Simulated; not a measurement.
# GeWCl3: a trial structure relaxed, part 2 of 2

Where does this trial cell of GeWCl3 go when cell and atoms are let free?

DFT PBE, scalar-relativistic, plane waves, PAW. The steps go on from the part before.

### 4 Changing settings: dispersion d3bj

The input, input.yaml:

```yaml
crystal:
  lattice:
    - [4.8487147801, 0.0, 0.0]
    - [0.0, 4.8487147801, 0.0]
    - [0.0, 0.0, 4.8487147801]
  atoms:
    - { symbol: Ge, position: [0.5, 0.5, 0.5], spin: 1.05 }
    - { symbol: W, position: [0.0, 0.0, 0.0], spin: 2.28 }
    - { symbol: Cl, position: [0.5, 0.0, 0.0] }
    - { symbol: Cl, position: [0.0, 0.5, 0.0] }
    - { symbol: Cl, position: [0.0, 0.0, 0.5] }
basis:
  ecutwfc: 420
kpoints:
  mp_grid: { grid: [8, 8, 8] }
hamiltonian:
  xc: pbe
  dispersion: d3bj
scf:
  occupations: { method: gaussian, width: 0.1 }
output:
  forces: true
  eigenvalues: true
  stress: true
magnetization:
  spin_polarized: true
```

On the command line:

```bash
$ dft run input.yaml --threads 1 --pin off --max-ram 2560MiB --backend cpu --events-out ev --progress --plain --runs-dir out
```

What it wrote:

```text
Warning: RAYON_NUM_THREADS=1 ignored (pool sized by the plan → 1); use --threads N
Engine: dft, x86_64-unknown-linux-gnu
Pseudopotentials: kind: paw
Pseudopotential: Ge, paw, valence charge 14, recommended cutoff 420 eV (normal), Ge.paw
Pseudopotential: W, paw, valence charge 14, recommended cutoff 420 eV (normal), W.paw
Pseudopotential: Cl, paw, valence charge 7, recommended cutoff 420 eV (normal), Cl.paw
Functional definition: PBE
  parameter kappa = 0.804
  parameter beta = 0.06672455060314922
  exchange = pbe_x(kappa = kappa, mu = beta*pi^2/3)
  correlation = pbe_c(beta = beta)
Crystal: 5 atoms, lattice volume = 113.993 Å³
Basis set: ecut = 420 eV, 2205 PW (Γ), exchange–correlation on 72×72×72 points (8 copies of the dense FFT grid, shifted against one another)
Bands: 32, of which v1, the nominal top of the filled ones, is band 25 counted from 1 (24 counted from 0)
Symmetry: 48 space group operations
Space group: Pm-3m (ITA 221), of the structure as read, at distance tolerance 4.8e-5 Å
Magnetic group: BNS 221.92 (UNI 1594), of the structure as read, at distance tolerance 4.8e-5 Å
k-points: 35 of 512
Non-local potential: Ge, projectors of the file, l = 0: 2, l = 1: 2, l = 2: 3, l = 3: 1
Non-local potential: W, projectors of the file, l = 0: 3, l = 1: 2, l = 2: 2, l = 3: 1
Non-local potential: Cl, projectors of the file, l = 0: 2, l = 1: 2, l = 2: 2
PAW form: soft (Blöchl's): semilocal exchange-correlation on the pseudo side does not see the compensation charge
PAW one-centre angular grid: Ge, 590 points (default); XC on 64 Gauss nodes
PAW one-centre angular grid: W, 590 points (default); XC on 64 Gauss nodes
PAW one-centre angular grid: Cl, 110 points (default); XC on 64 Gauss nodes
Initial density: superposition of atomic densities (chi_scale 0.1, normalization cell, long waves kept (reshape's long-wave potential 0.01 eV rms))
Starting moments: Σ|m| = 3.33 μB on 2 of 5 sites
Initial wavefunctions: pseudopotential atomic-orbital guess
Functional: x = pbe(κ = 0.804, μ = 0.2195149727645171), c = pbe(β = 0.06672455060314922)
SCF iter   1: F=—  HF=-17918.936155 eV  |F-HF|=—  |Δ(HF+E_count)|=         —  Δρ=3.08e-2 (↑3.08e-2 ↓2.10e-2)  dr2=4.45e0  dr2_m=2.56e-1  M=2.918 μB ∫|m|=2.943 μB  β_m=0.30  ethr=3.10e-3  ⟨swp⟩=6.1  Hψ=10118  notcnv=0
Mixer restart at iter 1: flushing history
preconditioner: auto → Kerker (q_TF=auto, 2.370 Å⁻¹)  [metal: Δε(μ)=0.013 eV  Ē_g=9.437 eV  σ=0.100 eV  W_gap=0.07  n_scr=26 (ndim 8)  ℏωp=19.4 eV  f_vac=0.002  D(μ)=5.41/eV (n_scr^D=56)]
spin=Collinear: Kerker preconditioning applied to the charge; magnetization (m = ρ↑ − ρ↓) channel mixes plain (no charge-response kernel on spin).
SCF iter   2: F=—  HF=-17918.469417 eV  |F-HF|=—  |Δ(HF+E_count)|=   4.67e-1  Δρ=2.18e-2 (↑2.18e-2 ↓1.49e-2)  dr2=2.34e0  dr2_m=1.29e-1  M=2.950 μB ∫|m|=2.967 μB  β_m=0.61  ethr=3.10e-3  ⟨swp⟩=2.2  Hψ=3454  notcnv=0  defer=71
SCF iter   3: F=—  HF=-17917.816605 eV  |F-HF|=—  |Δ(HF+E_count)|=   6.53e-1  Δρ=7.06e-3 (↑7.06e-3 ↓4.92e-3)  dr2=1.13e-1  dr2_m=1.85e-2  M=2.908 μB ∫|m|=2.914 μB  β_m=0.59  ethr=3.10e-3  ⟨swp⟩=2.9  Hψ=3630  notcnv=0  defer=104
SCF iter   4: F=—  HF=-17917.911855 eV  |F-HF|=—  |Δ(HF+E_count)|=   9.53e-2  Δρ=6.92e-3 (↑6.92e-3 ↓2.56e-3)  dr2=1.24e-1  dr2_m=1.77e-2  M=2.884 μB ∫|m|=2.890 μB  β_m=0.79  ethr=2.31e-4  ⟨swp⟩=2.0  Hψ=4604  notcnv=0  defer=101
SCF iter   5: F=—  HF=-17917.971461 eV  |F-HF|=—  |Δ(HF+E_count)|=   5.96e-2  Δρ=1.77e-3 (↑1.77e-3 ↓1.34e-3)  dr2=9.14e-3  dr2_m=1.29e-3  M=2.836 μB ∫|m|=2.848 μB  β_m=0.84  ethr=2.31e-4  ⟨swp⟩=2.5  Hψ=4000  notcnv=0  defer=101
SCF iter   6: F=—  HF=-17917.979661 eV  |F-HF|=—  |Δ(HF+E_count)|=   8.20e-3  Δρ=7.24e-4 (↑7.24e-4 ↓4.24e-4)  dr2=1.18e-3  dr2_m=1.31e-4  M=2.842 μB ∫|m|=2.852 μB  β_m=0.92  ethr=1.86e-5  ⟨swp⟩=2.4  Hψ=4406  notcnv=0  defer=100
SCF iter   7: F=—  HF=-17917.980488 eV  |F-HF|=—  |Δ(HF+E_count)|=   8.27e-4  Δρ=2.94e-4 (↑2.94e-4 ↓1.28e-4)  dr2=2.13e-4  dr2_m=2.53e-5  M=2.840 μB ∫|m|=2.850 μB  β_m=0.96  ethr=2.41e-6  ⟨swp⟩=2.4  Hψ=3882  notcnv=0  defer=100
SCF iter   8: F=—  HF=-17917.980556 eV  |F-HF|=—  |Δ(HF+E_count)|=   6.80e-5  Δρ=1.08e-4 (↑1.08e-4 ↓3.62e-5)  dr2=7.60e-5  dr2_m=2.04e-6  M=2.842 μB ∫|m|=2.851 μB  β_m=0.98  ethr=4.35e-7  ⟨swp⟩=2.1  Hψ=3462  notcnv=0  defer=100
SCF iter   9: F=—  HF=-17917.980564 eV  |F-HF|=—  |Δ(HF+E_count)|=   7.87e-6  Δρ=2.42e-5 (↑2.42e-5 ↓1.83e-5)  dr2=4.38e-6  dr2_m=3.46e-8  M=2.842 μB ∫|m|=2.851 μB  β_m=0.95  ethr=1.55e-7  ⟨swp⟩=2.3  Hψ=3040  notcnv=0  defer=100
SCF iter  10: F=—  HF=-17917.980565 eV  |F-HF|=—  |Δ(HF+E_count)|=   1.52e-6  Δρ=2.01e-5 (↑2.01e-5 ↓8.82e-6)  dr2=3.13e-6  dr2_m=4.75e-8  M=2.842 μB ∫|m|=2.851 μB  β_m=0.97  ethr=8.94e-9  ⟨swp⟩=1.6  Hψ=2503  notcnv=0  defer=100
SCF iter  11: F=—  HF=-17917.980565 eV  |F-HF|=—  |Δ(HF+E_count)|=   9.50e-9  Δρ=5.00e-6 (↑5.00e-6 ↓2.87e-6)  dr2=2.43e-7  dr2_m=1.97e-9  M=2.842 μB ∫|m|=2.851 μB  β_m=0.99  ethr=6.38e-9  ⟨swp⟩=1.5  Hψ=2300  notcnv=0  defer=100
SCF iter  12: F=—  HF=-17917.980565 eV  |F-HF|=—  |Δ(HF+E_count)|=   8.29e-9  Δρ=6.96e-7 (↑6.24e-7 ↓6.96e-7)  dr2=3.20e-9  dr2_m=2.14e-11  M=2.842 μB ∫|m|=2.851 μB  β_m=0.93  ethr=4.97e-10  ⟨swp⟩=2.0  Hψ=2666  notcnv=0  defer=100
SCF iter  13: F=-17917.980565 eV  HF=-17917.980565 eV  |F-HF|=4.87e-10  |Δ(HF+E_count)|=  9.28e-10  Δρ=3.20e-7 (↑3.20e-7 ↓2.28e-7)  dr2=6.41e-10  dr2_m=9.17e-12  M=2.842 μB ∫|m|=2.851 μB  ethr=6.53e-12  ⟨swp⟩=5.1  Hψ=8103  notcnv=0
SCF 1 converged in 13 iterations: F = -17917.980565 eV  dr2 = 6.41e-10
SCF converged after 13 iterations
Magnetization: 2.8418 μB (25.9209 up, 23.0791 down)
Absolute magnetization: 2.8535 μB (∫|ρ↑−ρ↓|, with the PAW one-centre terms)
Spin contamination: 0.0097 ħ² per cell (⟨S²⟩ above its minimum at these occupations)
Per-site moments (μB) at R_I (Å): [(0.8100926135848407, 1.4142806291823617), (0.9664502677418427, 1.0000474233956251), (0.04466721124369591, 1.0000474233956251), (0.04466721124369559, 1.0000474233956251), (0.04466721124369575, 1.0000474233956251)]
Free energy (F): -17917.980565 eV
Harris-Foulkes:  -17917.980565 eV  (|F-HF|=4.87e-10)
Internal energy: -17917.964927 eV  (E = F + TS)
E sigma→0 (E₀):  -17917.972746 eV
Entropy (-TS):   -0.015639 eV (-3.128 meV/atom)
Fermi energy:    8.417887 eV
--- Per-component energies (eV) ---
  E_band       = -458.498948
  E_kinetic    = 1043.901035
  E_local      = -4403.651759  (includes V_loc(G=0)·N_el)
  E_nonlocal   = 501.372082
  E_hartree    = 1741.252884
  E_xc         = -659.589622
  E_vxc        = -663.718317  (∫ρ·V_xc dr)
  E_paw        = -12555.269099  (= ΣΔE_a)
  E_vpaw       = -418.907830  (= ΣTr[D̂ρ^β])
  E_aug_tail   = 0.000508  (compensation charges beyond the density's cutoff)
  E_ewald      = -3584.315594
  E_disp       = -1.665362  (pairwise vdW)
  E_smearing   = -0.015639  (= −TS)
  E_closure    = -0.000000  (closes the sum)
  Σ components = -17917.980565   (vs F -17917.980565, Δ=0.00e0)
--- Forces (eV/Å), atoms counted from 1 ---
  atom   1  Ge    -0.00000000     0.00000000     0.00000000
  atom   2  W     -0.00000000    -0.00000000    -0.00000000
  atom   3  Cl     0.00000000    -0.00000000     0.00000000
  atom   4  Cl     0.00000000    -0.00000000    -0.00000000
  atom   5  Cl     0.00000000    -0.00000000     0.00000000
  max |Σ_I F_I| component: 4.34e-30 eV/Å
--- Stress (GPa, compression-positive) ---
       -2.119625       0.000000       0.000000
        0.000000      -2.119625       0.000000
        0.000000       0.000000      -2.119625
  P = ⅓ Tr σ = -2.1196 GPa (-21.196 kbar)
--- Band table (eV; the first three rows and the last of 70) ---
  k-point 0 ↑: bands = ["-66.5907", "-31.0112", "-31.0112", "-31.0112", "-17.4340", "-17.4340", "-17.4332", "-17.4332", "-17.4332", "-9.6816", "-8.8041", "-8.8041", "-0.1712", "1.5569", "1.5569", "1.5569", "3.7126", "3.7126", "3.7126", "3.8145", "3.8145", "3.8145", "6.3155", "6.3155", "6.3155", "8.1626", "8.1626", "9.1537", "9.1537", "9.1537", "9.8650", "12.4739"]
  k-point 1 ↑: bands = ["-66.5907", "-31.0121", "-31.0112", "-31.0112", "-17.4340", "-17.4339", "-17.4332", "-17.4332", "-17.4332", "-9.6406", "-8.8027", "-8.7973", "-0.2508", "1.4617", "1.5930", "1.5930", "3.5403", "3.5403", "3.5935", "3.6743", "3.7935", "3.7935", "6.3228", "6.6091", "6.6091", "8.1643", "8.5009", "8.8527", "9.0554", "9.0554", "10.2588", "12.6829"]
  k-point 2 ↑: bands = ["-66.5907", "-31.0143", "-31.0112", "-31.0112", "-17.4339", "-17.4338", "-17.4333", "-17.4333", "-17.4332", "-9.5396", "-8.7992", "-8.7800", "-0.4104", "1.0508", "1.6987", "1.6987", "3.1286", "3.1286", "3.4626", "3.5848", "3.8178", "3.8178", "6.3404", "7.2482", "7.2482", "8.1681", "8.1741", "8.8326", "8.8326", "8.8811", "11.6469", "13.2512"]
  k-point 34 ↓: bands = ["-66.0157", "-30.2425", "-30.2425", "-30.2425", "-17.3286", "-17.3286", "-17.3286", "-17.3275", "-17.3275", "-8.6443", "-8.6443", "-8.6443", "-0.5555", "0.8175", "1.0575", "1.0575", "1.4639", "1.4639", "1.4639", "4.6582", "4.6582", "4.6582", "9.3861", "9.3861", "9.3861", "10.6148", "10.6148", "10.6148", "12.9557", "12.9557", "12.9557", "13.9297"]
```

Run time: 24 s. Hardware: 1 thread of Intel Xeon Platinum 8259CL at 2.50GHz (Skylake/Cascade Lake), shared host; peak memory 0.58 GiB.

```
    run     ending                                     energy change  pressure (GPa)  gap (eV)  abs. moment (μB)  force (eV/Å)  cycles     time
 step 3  converged                                                 0             0.0      0.00              2.85          0.00       -  3.6 min
variant  converged  -333.1 meV/atom (offset of the dispersion model)            -2.1      0.00              2.85          0.00      13     24 s
```

Changing the dispersion term moves the energy by -333.1 meV/atom, and the pressure goes from 0.0 to -2.1 GPa. The dispersion term adds attraction between atoms and pulls the pressure down.

### 5 Relaxation repeated from the relaxed cell

The input, input.yaml:

```yaml
crystal:
  lattice:
    - [4.8487147801, 0.0, 0.0]
    - [0.0, 4.8487147801, 0.0]
    - [0.0, 0.0, 4.8487147801]
  atoms:
    - { symbol: Ge, position: [0.5, 0.5, 0.5], spin: 0.89 }
    - { symbol: W, position: [0.0, 0.0, 0.0], spin: 1.06 }
    - { symbol: Cl, position: [0.5, 0.0, 0.0] }
    - { symbol: Cl, position: [0.0, 0.5, 0.0] }
    - { symbol: Cl, position: [0.0, 0.0, 0.5] }
basis:
  ecutwfc: 420
kpoints:
  mp_grid: { grid: [8, 8, 8] }
hamiltonian:
  xc: pbe
scf:
  occupations: { method: gaussian, width: 0.1 }
output:
  forces: true
  stress: true
  eigenvalues: true
  populations: true
magnetization:
  spin_polarized: true
relax:
  adjacent_minimum: "off"
  f_tol: 0.01
  max_steps: 80
  cell: { stress_tol: 0.05 }
```

On the command line:

```bash
$ dft run input.yaml --threads 1 --pin off --max-ram 2560MiB --backend cpu --events-out ev --progress --plain --runs-dir out
```

What it wrote:

```text
Warning: RAYON_NUM_THREADS=1 ignored (pool sized by the plan → 1); use --threads N
[... 10 set-up lines as earlier in the session ...]
Crystal: 5 atoms, lattice volume = 113.993 Å³
Basis set: ecut = 420 eV, 2205 PW (Γ), exchange–correlation on 72×72×72 points (8 copies of the dense FFT grid, shifted against one another)
Bands: 31, of which v1, the nominal top of the filled ones, is band 25 counted from 1 (24 counted from 0)
[... 2 set-up lines as earlier in the session ...]
Magnetic group: BNS 221.92 (UNI 1594), of the structure as read, at distance tolerance 4.8e-5 Å
k-points: 35 of 512
[... 8 set-up lines as earlier in the session ...]
Starting moments: Σ|m| = 1.95 μB on 2 of 5 sites
[... 2 set-up lines as earlier in the session ...]
SCF iter   1: F=—  HF=-17917.072336 eV  |F-HF|=—  |Δ(HF+E_count)|=         —  Δρ=2.47e-2 (↑2.47e-2 ↓1.93e-2)  dr2=4.41e0  dr2_m=2.71e-2  M=1.994 μB ∫|m|=2.007 μB  β_m=0.30  ethr=3.10e-3  ⟨swp⟩=6.1  Hψ=9656  notcnv=0
Mixer restart at iter 1: flushing history
preconditioner: auto → Kerker (q_TF=auto, 2.370 Å⁻¹)  [metal: Δε(μ)=0.011 eV  Ē_g=8.800 eV  σ=0.100 eV  W_gap=0.06  n_scr=26 (ndim 8)  ℏωp=19.4 eV  f_vac=0.002  D(μ)=5.97/eV (n_scr^D=56)]
spin=Collinear: Kerker preconditioning applied to the charge; magnetization (m = ρ↑ − ρ↓) channel mixes plain (no charge-response kernel on spin).
SCF iter   2: F=—  HF=-17916.657906 eV  |F-HF|=—  |Δ(HF+E_count)|=   4.14e-1  Δρ=1.79e-2 (↑1.79e-2 ↓1.30e-2)  dr2=2.23e0  dr2_m=1.88e-2  M=2.158 μB ∫|m|=2.166 μB  β_m=0.60  ethr=3.10e-3  ⟨swp⟩=2.1  Hψ=3211  notcnv=0  defer=30
SCF iter   3: F=—  HF=-17916.160237 eV  |F-HF|=—  |Δ(HF+E_count)|=   4.98e-1  Δρ=6.00e-3 (↑6.00e-3 ↓3.62e-3)  dr2=1.08e-1  dr2_m=5.15e-3  M=2.562 μB ∫|m|=2.564 μB  β_m=0.59  ethr=3.10e-3  ⟨swp⟩=3.0  Hψ=3588  notcnv=0  defer=62
SCF iter   4: F=—  HF=-17916.277025 eV  |F-HF|=—  |Δ(HF+E_count)|=         —  Δρ=8.52e-3 (↑8.52e-3 ↓3.21e-3)  dr2=1.37e-1  dr2_m=3.26e-2  M=2.825 μB ∫|m|=2.827 μB  β_m=0.59  ethr=2.20e-4  ⟨swp⟩=2.1  Hψ=4548  notcnv=0  defer=56
Mixer restart at iter 4: flushing history
SCF iter   5: F=—  HF=-17916.322199 eV  |F-HF|=—  |Δ(HF+E_count)|=   4.52e-2  Δρ=5.23e-3 (↑5.23e-3 ↓1.62e-3)  dr2=9.43e-2  dr2_m=1.02e-2  M=2.834 μB ∫|m|=2.839 μB  β_m=0.79  ethr=2.20e-4  ⟨swp⟩=2.0  Hψ=2827  notcnv=0  defer=56
SCF iter   6: F=—  HF=-17916.289099 eV  |F-HF|=—  |Δ(HF+E_count)|=   3.31e-2  Δρ=2.33e-3 (↑2.33e-3 ↓1.00e-3)  dr2=8.29e-3  dr2_m=1.85e-3  M=2.820 μB ∫|m|=2.832 μB  β_m=0.88  ethr=1.92e-4  ⟨swp⟩=2.2  Hψ=3641  notcnv=0  defer=60
SCF iter   7: F=—  HF=-17916.313144 eV  |F-HF|=—  |Δ(HF+E_count)|=   2.40e-2  Δρ=1.17e-3 (↑1.17e-3 ↓3.63e-4)  dr2=3.03e-3  dr2_m=4.57e-4  M=2.829 μB ∫|m|=2.839 μB  β_m=0.90  ethr=1.69e-5  ⟨swp⟩=2.0  Hψ=4074  notcnv=0  defer=60
SCF iter   8: F=—  HF=-17916.315121 eV  |F-HF|=—  |Δ(HF+E_count)|=   1.98e-3  Δρ=4.00e-4 (↑4.00e-4 ↓1.84e-4)  dr2=3.60e-4  dr2_m=4.42e-5  M=2.836 μB ∫|m|=2.845 μB  β_m=0.89  ethr=6.19e-6  ⟨swp⟩=2.0  Hψ=3616  notcnv=0  defer=57
SCF iter   9: F=—  HF=-17916.315177 eV  |F-HF|=—  |Δ(HF+E_count)|=   5.58e-5  Δρ=6.90e-5 (↑6.72e-5 ↓6.90e-5)  dr2=5.66e-5  dr2_m=2.69e-7  M=2.842 μB ∫|m|=2.851 μB  β_m=0.95  ethr=7.34e-7  ⟨swp⟩=2.0  Hψ=3657  notcnv=0  defer=56
SCF iter  10: F=—  HF=-17916.315200 eV  |F-HF|=—  |Δ(HF+E_count)|=   2.33e-5  Δρ=3.24e-5 (↑3.24e-5 ↓1.89e-5)  dr2=4.04e-6  dr2_m=2.42e-7  M=2.842 μB ∫|m|=2.851 μB  β_m=0.97  ethr=1.16e-7  ⟨swp⟩=2.1  Hψ=3105  notcnv=0  defer=56
SCF iter  11: F=—  HF=-17916.315203 eV  |F-HF|=—  |Δ(HF+E_count)|=   2.43e-6  Δρ=1.61e-5 (↑1.61e-5 ↓6.33e-6)  dr2=1.00e-6  dr2_m=8.57e-8  M=2.842 μB ∫|m|=2.851 μB  β_m=0.99  ethr=8.24e-9  ⟨swp⟩=2.0  Hψ=3074  notcnv=0  defer=56
SCF iter  12: F=—  HF=-17916.315203 eV  |F-HF|=—  |Δ(HF+E_count)|=   3.45e-7  Δρ=6.03e-6 (↑6.03e-6 ↓2.21e-6)  dr2=1.56e-7  dr2_m=9.79e-9  M=2.842 μB ∫|m|=2.851 μB  β_m=0.99  ethr=2.04e-9  ⟨swp⟩=2.0  Hψ=2711  notcnv=0  defer=56
SCF iter  13: F=—  HF=-17916.315203 eV  |F-HF|=—  |Δ(HF+E_count)|=   5.86e-8  Δρ=4.95e-7 (↑4.95e-7 ↓4.65e-7)  dr2=1.26e-9  dr2_m=1.25e-11  M=2.842 μB ∫|m|=2.851 μB  β_m=1.00  ethr=3.18e-10  ⟨swp⟩=2.0  Hψ=3028  notcnv=0  defer=56
SCF iter  14: F=-17916.315203 eV  HF=-17916.315203 eV  |F-HF|=4.37e-11  |Δ(HF+E_count)|=   2.57e-9  Δρ=1.69e-7 (↑1.69e-7 ↓9.16e-8)  dr2=1.52e-10  dr2_m=5.29e-12  M=2.842 μB ∫|m|=2.851 μB  ethr=2.57e-12  ⟨swp⟩=4.4  Hψ=6827  notcnv=0
SCF 1 converged in 14 iterations: F = -17916.315203 eV  dr2 = 1.52e-10
relax step   1: F+E_penalty+E_count = -17916.31520316 eV  Δ(F+E_penalty+E_count) = +0.000e0 eV  max|allowed force component| = 9.493e-30 eV/Å  Δτ_max = 0.0000 Å  P = +0.021 GPa  Ω = 113.993 Å³  (14 SCF iters, dr2 threshold 1.00e-7 eV, accepted)
Step cancelled. What follows is not a result of the run: it is the report of the last solve that finished, which converged after 14 SCF iterations.
Magnetization: 2.8418 μB (25.9209 up, 23.0791 down)
Absolute magnetization: 2.8535 μB (∫|ρ↑−ρ↓|, with the PAW one-centre terms)
Spin contamination: 0.0097 ħ² per cell (⟨S²⟩ above its minimum at these occupations)
Per-site moments (μB) at R_I (Å): [(0.8101014917759204, 1.4142806291823617), (0.9664433813832369, 1.0000474233956251), (0.04466710638460607, 1.0000474233956251), (0.04466710638460619, 1.0000474233956251), (0.04466710638460643, 1.0000474233956251)]
Free energy (F): -17916.315203 eV
Harris-Foulkes:  -17916.315203 eV  (|F-HF|=4.37e-11)
Internal energy: -17916.299564 eV  (E = F + TS)
E sigma→0 (E₀):  -17916.307384 eV
Entropy (-TS):   -0.015639 eV (-3.128 meV/atom)
Fermi energy:    8.417888 eV
--- Per-component energies (eV) ---
  E_band       = -458.498844
  E_kinetic    = 1043.900773
  E_local      = -4403.650744  (includes V_loc(G=0)·N_el)
  E_nonlocal   = 501.372085
  E_hartree    = 1741.252127
  E_xc         = -659.589584
  E_vxc        = -663.718272  (∫ρ·V_xc dr)
  E_paw        = -12555.269136  (= ΣΔE_a)
  E_vpaw       = -418.907700  (= ΣTr[D̂ρ^β])
  E_aug_tail   = 0.000508  (compensation charges beyond the density's cutoff)
  E_ewald      = -3584.315594
  E_smearing   = -0.015639  (= −TS)
  E_closure    = 0.000000  (closes the sum)
  Σ components = -17916.315203   (vs F -17916.315203, Δ=0.00e0)
--- Forces (eV/Å), atoms counted from 1 ---
  atom   1  Ge     0.00000000    -0.00000000    -0.00000000
  atom   2  W     -0.00000000     0.00000000     0.00000000
  atom   3  Cl     0.00000000    -0.00000000     0.00000000
  atom   4  Cl     0.00000000    -0.00000000    -0.00000000
  atom   5  Cl     0.00000000    -0.00000000     0.00000000
  max |Σ_I F_I| component: 1.59e-29 eV/Å
--- Stress (GPa, compression-positive) ---
        0.021431       0.000000       0.000000
        0.000000       0.021431       0.000000
        0.000000       0.000000       0.021431
  P = ⅓ Tr σ = 0.0214 GPa (0.214 kbar)
--- Band table (eV; the first three rows and the last of 70) ---
  k-point 0 ↑: bands = ["-66.5907", "-31.0112", "-31.0112", "-31.0112", "-17.4340", "-17.4340", "-17.4332", "-17.4332", "-17.4332", "-9.6816", "-8.8041", "-8.8041", "-0.1712", "1.5569", "1.5569", "1.5569", "3.7126", "3.7126", "3.7126", "3.8145", "3.8145", "3.8145", "6.3155", "6.3155", "6.3155", "8.1626", "8.1626", "9.1537", "9.1537", "9.1537", "9.8650"]
  k-point 1 ↑: bands = ["-66.5907", "-31.0121", "-31.0112", "-31.0112", "-17.4340", "-17.4339", "-17.4332", "-17.4332", "-17.4332", "-9.6406", "-8.8027", "-8.7974", "-0.2509", "1.4617", "1.5930", "1.5930", "3.5403", "3.5403", "3.5935", "3.6743", "3.7935", "3.7935", "6.3228", "6.6091", "6.6091", "8.1643", "8.5009", "8.8527", "9.0554", "9.0554", "10.2588"]
  k-point 2 ↑: bands = ["-66.5907", "-31.0142", "-31.0112", "-31.0112", "-17.4339", "-17.4338", "-17.4333", "-17.4333", "-17.4332", "-9.5396", "-8.7992", "-8.7800", "-0.4104", "1.0508", "1.6987", "1.6987", "3.1286", "3.1286", "3.4626", "3.5848", "3.8178", "3.8178", "6.3404", "7.2482", "7.2482", "8.1681", "8.1741", "8.8326", "8.8326", "8.8811", "11.6469"]
  k-point 34 ↓: bands = ["-66.0157", "-30.2425", "-30.2425", "-30.2425", "-17.3286", "-17.3286", "-17.3286", "-17.3275", "-17.3275", "-8.6443", "-8.6443", "-8.6443", "-0.5555", "0.8175", "1.0575", "1.0575", "1.4639", "1.4639", "1.4639", "4.6582", "4.6582", "4.6582", "9.3861", "9.3861", "9.3861", "10.6148", "10.6148", "10.6148", "12.9557", "12.9557", "12.9557"]
End of that report.
Error: SIGTERM received: cancelled by the caller after 1 completed ionic steps
```

Run time: 29 s. Hardware: 1 thread of Intel Xeon Platinum 8259CL at 2.50GHz (Skylake/Cascade Lake), shared host.

Time ran out before the run ended; nothing from it is used below.

### 6 What came out

This closing draws on all 2 parts. Changes of volume or cell count from the first structure of part 1.

| quantity | value |
| --- | --- |
| symmetry at the end (tolerance 0.05 Å) | space group Pm-3m (No. 221) |
| conventional cell | a = 4.849 Å, b = 4.849 Å, c = 4.849 Å, α = 90.00°, β = 90.00°, γ = 90.00° |
| volume | 22.80 Å³/atom |
| energy over the elements (uncorrected; H, N, O, F and Cl as molecules) | +0.37 eV/atom |
| gap on the mesh | none (metal) |
| total moment | 2.84 μB/cell |

The space group Pm-3m (No. 221) is kept, and the volume per atom shrinks by 11.9 % from the first guess. With a positive formation energy it can't be a ground state. No finished test with a distortion of lower symmetry is shown, so the end may be a saddle point. The runs treat W without spin-orbit coupling. An odd count of electrons in a cell without spin polarisation forces a partly filled band, so those cells are metals by count; spin or a larger cell could change that. Other magnetic orders were not searched.
